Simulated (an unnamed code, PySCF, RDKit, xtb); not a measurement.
# Solving GeAsH, step by step, part 2 of 2

Task: start from the formula GeAsH, draw up candidate structures, narrow them down in stages, and characterise the one that lies lowest at 400 K.

xtb, the unnamed code and PySCF; isolated molecules.

## Step 14: Electronic excitations (TD-CAM-B3LYP/def2-SVPD)

An in-house driver calls PySCF's response routines at TD-CAM-B3LYP/def2-SVPD; it has no typed input.

Output:

```text
coarse grid: 17224 points
cycle   1  E = -4313.0995950099  dE = -1.357e+00  |g| = 4.581e-01  |ddm| = 1.873e+00
cycle   2  E = -4313.0204807863  dE =  7.911e-02  |g| = 6.685e-01  |ddm| = 1.397e+00
cycle   3  E = -4313.1563702675  dE = -1.359e-01  |g| = 9.781e-02  |ddm| = 9.329e-01
cycle   4  E = -4313.1578356212  dE = -1.465e-03  |g| = 1.702e-02  |ddm| = 1.068e-01
cycle   5  E = -4313.1579199671  dE = -8.435e-05  |g| = 3.225e-03  |ddm| = 4.412e-02
cycle   6  E = -4313.1579253703  dE = -5.403e-06  |g| = 1.730e-03  |ddm| = 7.995e-03
final grid: 31488 points
cycle   7  E = -4313.1578557644  dE = -3.106e-07  |g| = 1.962e-03  |ddm| = 6.449e-03
cycle   8  E = -4313.1578542028  dE =  1.562e-06  |g| = 3.161e-03  |ddm| = 7.289e-03
cycle   9  E = -4313.1578574943  dE = -3.291e-06  |g| = 2.813e-04  |ddm| = 4.326e-03
cycle  10  E = -4313.1578575285  dE = -3.423e-08  |g| = 9.676e-05  |ddm| = 4.038e-04
cycle  11  E = -4313.1578575426  dE = -1.412e-08  |g| = 3.149e-05  |ddm| = 5.122e-04
cycle  12  E = -4313.1578575429  dE = -2.456e-10  |g| = 3.384e-06  |ddm| = 5.033e-05
converged SCF energy = -4313.1578575429

Static polarisability (au): isotropic 68.476, principal 52.855 53.034 99.540

Singlet excitations
state   eV       nm        f      main configurations
  1   2.3952    517.6   0.00000   H->L 0.99
  2   2.8724    431.6   0.00324   H-1->L 0.94
  3   3.1153    398.0   0.00207   H-1->L+1 0.98
  4   3.7302    332.4   0.05952   H->L+1 0.83
  5   4.7018    263.7   0.01624   H->L+2 0.92
  6   5.3060    233.7   0.01181   H-1->L+2 0.89
  7   5.6850    218.1   0.01253   H->L+3 0.93
  8   6.0677    204.3   0.07124   H-2->L 0.53, H-1->L+3 0.45

Triplet excitations (Tamm-Dancoff, eV): 1.9126 2.0662 2.1683
```

The roots found:

```tsv
excited state	energy (eV)	strength
1	2.395	0.0000
2	2.872	0.0032
3	3.115	0.0021
4	3.730	0.0595
5	4.702	0.0162
6	5.306	0.0118
7	5.685	0.0125
8	6.068	0.0712
```

## Step 15: NMR shieldings (GIAO PBE0/pcSseg-1)

An in-house driver calls PySCF's response routines at GIAO PBE0/pcSseg-1; it has no typed input.

Output:

```text
coarse grid: 17224 points
cycle   1  E = -4312.3827334403  dE = -1.466e+00  |g| = 1.041e+00  |ddm| = 1.949e+00
cycle   2  E = -4312.1060050090  dE =  2.767e-01  |g| = 1.213e+00  |ddm| = 1.742e+00
cycle   3  E = -4312.3675210578  dE = -2.615e-01  |g| = 5.395e-01  |ddm| = 1.889e+00
cycle   4  E = -4312.4666445484  dE = -9.912e-02  |g| = 8.824e-02  |ddm| = 7.903e-01
cycle   5  E = -4312.4677803519  dE = -1.136e-03  |g| = 1.624e-02  |ddm| = 9.748e-02
cycle   6  E = -4312.4678351566  dE = -5.480e-05  |g| = 6.274e-03  |ddm| = 2.428e-02
cycle   7  E = -4312.4678512417  dE = -1.609e-05  |g| = 3.372e-04  |ddm| = 8.484e-03
cycle   8  E = -4312.4678512804  dE = -3.865e-08  |g| = 1.112e-04  |ddm| = 6.599e-04
final grid: 31488 points
cycle   9  E = -4312.4678220023  dE =  1.067e-08  |g| = 2.331e-04  |ddm| = 5.392e-04
cycle  10  E = -4312.4678218924  dE =  1.099e-07  |g| = 5.894e-04  |ddm| = 1.126e-03
cycle  11  E = -4312.4678220256  dE = -1.332e-07  |g| = 3.119e-05  |ddm| = 7.632e-04
cycle  12  E = -4312.4678220259  dE = -3.129e-10  |g| = 2.043e-06  |ddm| = 3.715e-05
converged SCF energy = -4312.4678220259

GIAO shielding tensors (ppm)
atom      isotropic    diamagn.    paramagn.     s11        s22        s33       span
  0 As     -47.299    2879.496   -2926.795  -1963.465   -932.586   2754.155   4717.621
  1 Ge    -535.627    2757.079   -3292.706  -2152.460  -1652.193   2197.771   4350.231
  2 H       32.947      29.745       3.202     29.034     33.191     36.616      7.582
```

Isotropic shieldings, averaged over atoms that the bond graph makes equivalent (absolute, not shifts):

```tsv
atoms	shielding (ppm)
As1	-47.3
Ge2	-535.6
H3	32.95
```

## Step 16: The cation at the same geometry (PBE0/def2-TZVPD)

File input.yaml:

```yaml
crystal:
  periodic: [false, false, false]
  atoms:
    - {symbol: As, position_ang: [1.264091, -0.261173, 0.522754]}
    - {symbol: Ge, position_ang: [-0.962337, 0.223877, 0.579421]}
    - {symbol: H, position_ang: [0.402726, -0.320243, -0.843154]}
basis:
  gaussian: {orbitals: def2-TZVPD}
total_charge: 1
magnetization: {spin_polarized: true, initial_magnetization: 1}
hamiltonian: {xc: {name: PBE0}}
```

The run is started by

```
$ dft run input.yaml --threads 1 --pin off --max-ram 2610MiB --events-out events.jsonl --progress --plain --runs-dir runs
```

Output:

```text
Warning: RAYON_NUM_THREADS=1 ignored (pool sized by the plan → 1); use --threads N
[... 2 set-up lines as earlier in the session ...]
  parameter a = 0.25
  parameter kappa = 0.804
  parameter beta = 0.06672455060314922
  exchange = (1 - a)*pbe_x(kappa = kappa, mu = beta*pi^2/3) + a*exact_x
  correlation = pbe_c(beta = beta)
763 factors; integrals over basis functions are off by at most 1.4e-3 eV
mean field evaluation 1: about -117348.5784 eV, gradient 2.1e1 eV
mean field evaluation 2: about -117335.1555 eV, gradient 4.8e1 eV
mean field evaluation 4: about -117351.7562 eV, gradient 3.1e0 eV
mean field evaluation 8: about -117351.8417 eV, gradient 1.8e-1 eV
mean field evaluation 16: about -117351.8422 eV, gradient 3.2e-3 eV
mean field evaluation 32: about -117352.1381 eV, gradient 1.6e0 eV
mean field -117352.17441178 eV, -4312.6128654722 hartree, gradient 5.6e-6 eV, S^2 0.753630; 2 other end points of the search recorded, 0 dependent functions left out
reference -117352.17443321 eV, -4312.6128662597 hartree; 33, 32 occupied and 84, 85 virtual orbitals, 763 factors
Total energy: -117352.17443321 eV, -4312.6128662597 hartree
```

Wall time 36 s (1 thread of AMD EPYC (Zen 3), shared host).

Difference from the parent: 8.52 eV.

## Step 17: The anion at the same geometry (PBE0/def2-TZVPD)

Edit input.yaml of step 16 so:

```diff
@@ -8,4 +8,5 @@
   gaussian: {orbitals: def2-TZVPD}
-total_charge: 1
+total_charge: -1
 magnetization: {spin_polarized: true, initial_magnetization: 1}
 hamiltonian: {xc: {name: PBE0}}
+scf: {lower_state_search: "off"}
```

The run is started by

```
$ dft run input.yaml --threads 1 --pin off --max-ram 2610MiB --events-out events.jsonl --progress --plain --runs-dir runs
```

Output, cut to the lines that bear on the results:

```text
Warning: RAYON_NUM_THREADS=1 ignored (pool sized by the plan → 1); use --threads N
[... 2 set-up lines as earlier in the session ...]
[...]
763 factors; integrals over basis functions are off by at most 1.4e-3 eV
[...]
mean field -117361.39115453 eV, -4312.9515745210 hartree, gradient 6.6e-6 eV, S^2 0.760301; 0 other end points of the search recorded, 0 dependent functions left out
reference -117361.39117843 eV, -4312.9515753991 hartree; 34, 33 occupied and 83, 84 virtual orbitals, 763 factors
Total energy: -117361.39117843 eV, -4312.9515753991 hartree
Checks for a lower state left out: stability, starts, cluster_reference, orbital_swaps, neighbouring_geometries, increment
```

It took 11 s on 1 thread of AMD EPYC (Zen 3), shared host.

Parent less the species with the added electron: 0.70 eV.

## Step 18: The triplet at the same geometry (PBE0/def2-TZVPD)

File input.yaml:

```yaml
crystal:
  periodic: [false, false, false]
  atoms:
    - {symbol: As, position_ang: [1.264091, -0.261173, 0.522754]}
    - {symbol: Ge, position_ang: [-0.962337, 0.223877, 0.579421]}
    - {symbol: H, position_ang: [0.402726, -0.320243, -0.843154]}
basis:
  gaussian:
    orbitals: def2-TZVPD
magnetization:
  spin_polarized: true
  initial_magnetization: 2
hamiltonian:
  xc: pbe0
```

The run is started by

```
$ dft run input.yaml --threads 1 --pin off --max-ram 2610MiB --events-out events.jsonl --progress --plain --runs-dir runs
```

Output, cut to the lines that bear on the results:

```text
Warning: RAYON_NUM_THREADS=1 ignored (pool sized by the plan → 1); use --threads N
[... 7 set-up lines as earlier in the session ...]
763 factors; integrals over basis functions are off by at most 1.4e-3 eV
mean field evaluation 1: about -117357.8359 eV, gradient 1.3e1 eV
mean field evaluation 2: about -117356.9404 eV, gradient 1.7e1 eV
mean field evaluation 4: about -117358.5695 eV, gradient 8.1e-1 eV
mean field evaluation 8: about -117358.5993 eV, gradient 1.2e-1 eV
mean field evaluation 16: about -117358.6001 eV, gradient 3.5e-3 eV
mean field evaluation 32: about -117358.6391 eV, gradient 9.4e-1 eV
mean field evaluation 64: about -117358.6570 eV, gradient 2.8e-1 eV
mean field -117358.72857411 eV, -4312.8537264950 hartree, gradient 2.2e-6 eV, S^2 2.009409; 6 other end points of the search recorded, 0 dependent functions left out
reference -117358.72859771 eV, -4312.8537273624 hartree; 34, 32 occupied and 83, 85 virtual orbitals, 763 factors
Total energy: -117358.72859771 eV, -4312.8537273624 hartree
```

It took 92 s on 1 thread of AMD EPYC (Zen 3), shared host; peak memory 0.36 GiB.

It lies 1.96 eV above the singlet.

## Step 19: Stability of the closed-shell solution (PBE0/def2-SVP)

File start.xyz:

```xyz
3
AsGeH
As     1.264091    -0.261173     0.522754
Ge    -0.962337     0.223877     0.579421
H      0.402726    -0.320243    -0.843154
```

File calc.py:

```python
from pyscf import gto, dft

system = gto.M(
    atom='start.xyz',
    basis='def2-svp',
    verbose=3,
    charge=0,
    max_memory=1860,
)

mf = dft.RKS(system, xc='pbe0')
mf = mf.density_fit(auxbasis='def2-universal-jkfit')
mf.grids.level = 3
mf.max_cycle = 100
mf.kernel()
if not mf.converged:
    mf = mf.newton().run(mf.mo_coeff, mf.mo_occ)

e_tot = mf.e_tot
print('E = %.10f Eh' % e_tot)
mo_i, mo_e, stable_i, stable_e = mf.stability(internal=True, external=True, return_status=True)
print('stable: internal', stable_i, 'external', stable_e)
```

The run is started by

```
$ OMP_NUM_THREADS=1 python calc.py
```

Output:

```text
converged SCF energy = -4312.38719464167
E = -4312.3871946417 Eh
<class 'pyscf.df.df_jk.DFRKS'> wavefunction is stable in the internal stability analysis
<class 'pyscf.df.df_jk.DFRKS'> wavefunction is stable in the real -> complex stability analysis
<class 'pyscf.df.df_jk.DFRKS'> wavefunction is stable in the RHF/RKS -> UHF/UKS stability analysis
stable: internal True external True
```

## Step 20: Results

The summary covers parts 1 to 2.

| quantity | value |
| --- | --- |
| lowest structure found | [Ge]=[AsH], singlet, Cs |
| next finalist | [GeH]#[As], singlet, 9.8 kcal/mol higher in G |
| share at equilibrium, among the finalists | 100.0 % |
| funnel | 6 starts, 3 minima at GFN2-xTB, 4 screening runs, 3 relaxed, 3 ranked |
| harmonic wavenumbers, lowest and highest (BLYP-D3(BJ)/def2-SVP) | 339 and 1772 cm⁻¹ |
| rotational constants, same geometry | 8.512, 0.08793, 0.08703 cm⁻¹ |
| dipole moment (PBE0/def2-TZVPD) | 1.25 D |
| HOMO energy (PBE0/def2-TZVPD) | -6.46 eV |
| LUMO energy (PBE0/def2-TZVPD) | -2.50 eV |
| HOMO–LUMO gap (PBE0/def2-TZVPD) | 3.96 eV |
| lowest excitation (TD-CAM-B3LYP/def2-SVPD) | 2.40 eV (f = 0.000) |
| strongest of the states computed, same level | 6.07 eV (f = 0.071) |
| lowest triplet excitation, same level, Tamm-Dancoff | 1.91 eV |
| vertical ionisation energy | 8.52 eV |
| vertical electron affinity | 0.70 eV |
| vertical triplet less singlet | +1.96 eV |

In words: The lowest structure found is `[Ge]=[AsH]`. Among the finalists first place is clear (9.8 kcal/mol); structures outside the list aren't covered. HF/STO-3G, r2SCAN-D4/def2-SVP, BLYP-D3(BJ)/def2-SVP, HF/def2-TZVPP and MP2/def2-TZVPP already put its bonding pattern lowest among the structures in one piece. Lowest found is not proven lowest: the search is finite, and each finalist counts with one conformer.
